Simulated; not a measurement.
A first try at energies of removing a hydrogen of CH6B2, SMILES BBC, using the DFT code, driven from Python.

`ch6b2.py`
```python
"""Cost of removing each kind of hydrogen from CH6B2, fragments frozen."""

import dft as az

config = {
    "basis": "aug-cc-pVDZ",
    "functional": "B3LYP",
}


def total_energy(molecule, charge=0, unpaired=0):
    calc = (
        molecule.calculation()
        .basis(gaussian=config["basis"])  # atom-centred Gaussian functions
        .functional(config["functional"])
    )
    if charge:
        calc = calc.charge(charge)
    if unpaired:
        calc = calc.spin("collinear", total=unpaired)
    return calc.run(threads=1).report()["free_energy_ev"]

def without(molecule, index):
    rest = az.Crystal.molecule()
    for i, site in enumerate(molecule.cartesian_sites):
        if i != index:
            rest = rest.atom(site.symbol, site.position_ang)
    return rest


def main() -> None:
    geometry_ang = [
        ("B", [-0.6199, 0.7268, -1.1955]),
        ("B", [0.0574, 0.5593, 0.2659]),
        ("C", [0.4245, -0.8895, 0.7544]),
        ("H", [-0.8233, -0.1516, -1.8969]),
        ("H", [-0.9575, 1.8493, -1.5899]),
        ("H", [0.2859, 1.5184, 0.9442]),
        ("H", [-0.4253, -1.5213, 0.8398]),
        ("H", [1.2126, -1.3323, 0.0492]),
        ("H", [0.9342, -0.8054, 1.8117]),
    ]
    molecule = az.Crystal.molecule()
    for symbol, xyz in geometry_ang:
        molecule = molecule.atom(symbol, xyz)

    whole = total_energy(molecule, 0)
    hydrogen = total_energy(az.Crystal.molecule().atom("H", (0, 0, 0)), 0, 1)
    print(f"E(molecule) = {whole:.5f} eV, E(H) = {hydrogen:.5f} eV")
    for index in [4, 5, 8]:
        radical = total_energy(without(molecule, index), 0, 1)
        print(f"H{index}: homolysis {96.485332 * (radical + hydrogen - whole):.1f} kJ/mol")
        anion = total_energy(without(molecule, index), -1)
        print(f"H{index}: loss of a proton {96.485332 * (anion - whole):.1f} kJ/mol")


if __name__ == "__main__":
    main()
```

Output of `python ch6b2.py`:
```text
Traceback (most recent call last):
  File "ch6b2.py", line 58, in <module>
    main()
    ~~~~^^
  File "ch6b2.py", line 47, in main
    whole = total_energy(molecule, 0)
  File "ch6b2.py", line 21, in total_energy
    return calc.run(threads=1).report()["free_energy_ev"]
           ~~~~~~~~~~~~~~~~~~~~~~~~~~^^
TypeError: 'dict' object is not callable
```

Find the fault and give the corrected script.

The fault: report is a dict, not a method. Mended:

```diff
--- before
+++ after
@@ -20,3 +20,3 @@
         calc = calc.spin("collinear", total=unpaired)
-    return calc.run(threads=1).report()["free_energy_ev"]
+    return calc.run(threads=1).report["free_energy_ev"]
```

With that change:

Running `python ch6b2.py` prints:
```text
E(molecule) = -2485.60048 eV, E(H) = -13.65079 eV
H4: homolysis 412.7 kJ/mol
H4: loss of a proton 1652.6 kJ/mol
H5: homolysis 421.2 kJ/mol
H5: loss of a proton 1669.5 kJ/mol
H8: homolysis 445.6 kJ/mol
H8: loss of a proton 1690.6 kJ/mol
```

Reading the output:
- Total energies depend on the basis set; only differences at equal settings carry meaning.
- The geometry is a force-field or estimated start, not a minimum of this method, and the basis set is short of its limit. All parts are taken at fixed geometry, without zero-point energy.
- b3lyp holds the VWN-RPA fit, as in Gaussian; the form of ORCA and Turbomole is b3lyp5.
- Finished in 51 s on 1 thread of Intel(R) Xeon(R) Platinum 8488C (Sapphire Rapids), with other jobs on the host, peak memory 0.36 GiB.

(Lines on the test bed's own set-up are left out of the output.)
